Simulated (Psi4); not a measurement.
# WCl6 (SMILES Cl[W](Cl)(Cl)(Cl)(Cl)Cl): wB97X-V/def2-SVP (core potential)

What is the vertical ionisation energy of WCl6 at wB97X-V/def2-SVP (core potential)? 

The calculation is run with Psi4 1.11.

4 further runs of the same task are left out: 4 that didn't finish.

**1. The molecule**

The species is WCl6 (7 atoms), meant as a singlet with charge 0. SMILES: `Cl[W](Cl)(Cl)(Cl)(Cl)Cl`. The shape is that of a PBE0-D4/def2-TZVP optimisation.

Bond lengths: Cl1–W2 2.287 Å, W2–Cl3 2.287 Å, W2–Cl4 2.287 Å, W2–Cl5 2.287 Å, W2–Cl6 2.287 Å, W2–Cl7 2.287 Å. Some angles: Cl1–W2–Cl3 90.0°, Cl1–W2–Cl4 90.0°, Cl1–W2–Cl5 180.0°, Cl1–W2–Cl6 90.0°, Cl1–W2–Cl7 90.0°, Cl3–W2–Cl4 180.0°, Cl3–W2–Cl5 90.0°, Cl3–W2–Cl6 90.0°, Cl3–W2–Cl7 90.0°, Cl4–W2–Cl5 90.0°.

**2. A single-point energy at wB97X-V/def2-SVP (core potential)**

cl6w.py reads:

```python
import psi4

psi4.set_memory('2200 MB')
psi4.set_num_threads(1)
psi4.set_output_file('run.log', False)

geom = psi4.geometry("""
Cl
W 1 2.287332
Cl 2 2.28733 1 89.99918
Cl 2 2.287328 1 90.00014 3 -179.99941
Cl 2 2.287341 4 89.99957 1 179.99921
Cl 2 2.28733 4 90.00055 5 89.99957
Cl 2 2.28733 4 89.99959 5 -89.9997
symmetry c1
""")

psi4.set_options({
    'basis': 'def2-SVP',
    'reference': 'rks',
    'puream': True,
    'e_convergence': 1e-09,
    'd_convergence': 1e-08,
    'scf_type': 'pk',
    'dft_radial_points': 99,
    'dft_spherical_points': 590,
})

E, wfn = psi4.energy('WB97X-V', return_wfn=True)
print(f'total energy {E:.8f} hartree = {E * 27.211386:.5f} eV')
```

Command:

```sh
$ python cl6w.py
```

run.log:

```text
[...]
    !!!  WARNING: ECP capability is in beta. Please check occupations closely.  !!!
[...]
  Running in c1 symmetry.
[...]
  Nuclear repulsion =  997.990851375990360
[...]
  Multiplicity = 1
[...]
  Nalpha       = 58
  Nbeta        = 58
[...]
    Number of basis functions: 140
[...]
   @RKS iter   1: -2826.57774953591434    1.77244e-01   7.23902e-03 ADIIS/DIIS
[...]
   @RKS iter  14: -2827.18118932242942   -2.50111e-11   4.42723e-09 DIIS
[...]
    Orbital Energies [Eh]
    ---------------------
    Doubly Occupied:
       1A   -101.530948     2A   -101.530936     3A   -101.530932
       4A   -101.530862     5A   -101.530862     6A   -101.530857
       7A     -9.595962     8A     -9.595959     9A     -9.595949
      10A     -9.595933    11A     -9.595933    12A     -9.595928
      13A     -7.353750    14A     -7.353747    15A     -7.353726
      16A     -7.353725    17A     -7.353722    18A     -7.353701
      19A     -7.349844    20A     -7.349842    21A     -7.349841
      22A     -7.349839    23A     -7.349837    24A     -7.349837
      25A     -7.349836    26A     -7.349833    27A     -7.349832
      28A     -7.349824    29A     -7.349822    30A     -7.349820
      31A     -3.320615    32A     -1.951771    33A     -1.951771
      34A     -1.951770    35A     -1.011173    36A     -0.979527
[...]
  @RKS Final Energy: -2827.18118932242942
   => Energetics <=
    Nuclear Repulsion Energy =            997.9908513759903599
    One-Electron Energy =               -5913.8841662593476940
    Two-Electron Energy =                2221.1617353893457221
    DFT Exchange-Correlation Energy =    -132.9056173824173470
    Empirical Dispersion Energy =           0.0000000000000000
    VV10 Nonlocal Energy =                  0.4560075539996702
    Total Energy =                      -2827.1811893224294181
[...]
 Multipole Moments:
 ------------------------------------------------------------------------------------
     Multipole            Electronic (a.u.)      Nuclear  (a.u.)        Total (a.u.)
 ------------------------------------------------------------------------------------
 L = 1.  Multiply by 2.5417464519 to convert [e a0] to [Debye]
 Dipole X            :         -0.0001049            0.0001011           -0.0000038
 Dipole Y            :         -0.0000476            0.0000505            0.0000029
 Dipole Z            :         -0.0001662            0.0001392           -0.0000270
 Magnitude           :                                                    0.0000275
[...]
```

The script printed:

```text
total energy -2827.18118932 hartree = -76931.51863 eV
```

Wall time 3 min (1 thread of Intel Xeon Platinum 8259CL at 2.50GHz (Skylake/Cascade Lake), shared host); peak memory 1.5 GiB.

**3. The doublet cation**

job.dat reads:

```
memory 2200 mb

molecule geom {
  1 2
  Cl
  W 1 2.287332
  Cl 2 2.28733 1 89.99918
  Cl 2 2.287328 1 90.00014 3 -179.99941
  Cl 2 2.287341 4 89.99957 1 179.99921
  Cl 2 2.28733 4 90.00055 5 89.99957
  Cl 2 2.28733 4 89.99959 5 -89.9997
  symmetry c1
  no_reorient
  no_com
}

set basis def2-SVP
set reference uks
set puream true
set e_convergence 1e-09
set d_convergence 1e-08
set scf_type pk
set dft_radial_points 99
set dft_spherical_points 590
set maxiter 100

result = energy('wb97x-v')
```

Command:

```sh
$ psi4 -n 1 job.dat job.out
```

job.out:

```text
[...]
    !!!  WARNING: ECP capability is in beta. Please check occupations closely.  !!!
[...]
  Running in c1 symmetry.
[...]
  Nuclear repulsion =  997.990851375990360
[...]
  Multiplicity = 2
[...]
  Nalpha       = 58
  Nbeta        = 57
[...]
    Number of basis functions: 140
[...]
   @UKS iter   1: -2826.10716767887970    5.48686e-01   7.36117e-03 ADIIS/DIIS
[...]
   @UKS iter  29: -2826.75163606427668    9.09495e-12   8.88414e-09 DIIS
[...]
   @S^2 Observed:                7.677604194E-01
[...]
    Orbital Energies [Eh]
    ---------------------
    Alpha Occupied:
       1A   -101.746156     2A   -101.746147     3A   -101.746073
       4A   -101.746072     5A   -101.710880     6A   -101.710801
       7A     -9.809526     8A     -9.809517     9A     -9.809496
      10A     -9.809495    11A     -9.775030    12A     -9.775005
      13A     -7.569031    14A     -7.569023    15A     -7.569019
      16A     -7.569018    17A     -7.565833    18A     -7.565809
      19A     -7.565809    20A     -7.565801    21A     -7.561221
      22A     -7.561220    23A     -7.561218    24A     -7.561204
      25A     -7.532434    26A     -7.532425    27A     -7.529109
      28A     -7.529107    29A     -7.529101    30A     -7.529099
      31A     -3.501086    32A     -2.133811    33A     -2.133811
      34A     -2.130761    35A     -1.212428    36A     -1.187087
[...]
  @UKS Final Energy: -2826.75163606427668
   => Energetics <=
    Nuclear Repulsion Energy =            997.9908513759903599
    One-Electron Energy =               -5891.2324521287955577
    Two-Electron Energy =                2198.7259524306100502
    DFT Exchange-Correlation Energy =    -132.6896145221843142
    Empirical Dispersion Energy =           0.0000000000000000
    VV10 Nonlocal Energy =                  0.4536267801029910
    Total Energy =                      -2826.7516360642766813
[...]
 Multipole Moments:
 ------------------------------------------------------------------------------------
     Multipole            Electronic (a.u.)      Nuclear  (a.u.)        Total (a.u.)
 ------------------------------------------------------------------------------------
 L = 1.  Multiply by 2.5417464519 to convert [e a0] to [Debye]
 Dipole X            :         -0.0001040            0.0001011           -0.0000029
 Dipole Y            :         -0.0000455            0.0000505            0.0000050
 Dipole Z            :         -0.0001838            0.0001392           -0.0000446
 Magnitude           :                                                    0.0000450
[...]
```

It took 6.5 min on 1 thread of Intel Xeon Platinum 8259CL at 2.50GHz (Skylake/Cascade Lake), shared host; peak memory 1.5 GiB.

**4. Summary of results**

At wB97X-V/def2-SVP (core potential):

| quantity | value |
| --- | --- |
| singlet WCl6: total energy | -2827.18119 Eh |
| singlet WCl6: dipole moment | 0.00 D |
| singlet WCl6: HOMO energy | -11.61 eV |
| singlet WCl6: LUMO energy | -3.56 eV |
| singlet WCl6: HOMO–LUMO gap | 8.06 eV |
| doublet cation: total energy | -2826.75164 Eh |
| doublet cation: HOMO energy (highest over α and β) | -16.35 eV |
| doublet cation: LUMO energy (lowest over α and β) | -11.76 eV |
| doublet cation: ⟨S²⟩ | 0.768 |
| vertical ionisation energy (to the doublet cation) | 11.689 eV |

In words: The vertical ionisation energy comes to 11.69 eV (1128 kJ/mol). −ε(HOMO) before ionisation, 11.61 eV, is 0.08 eV below this ionisation energy.
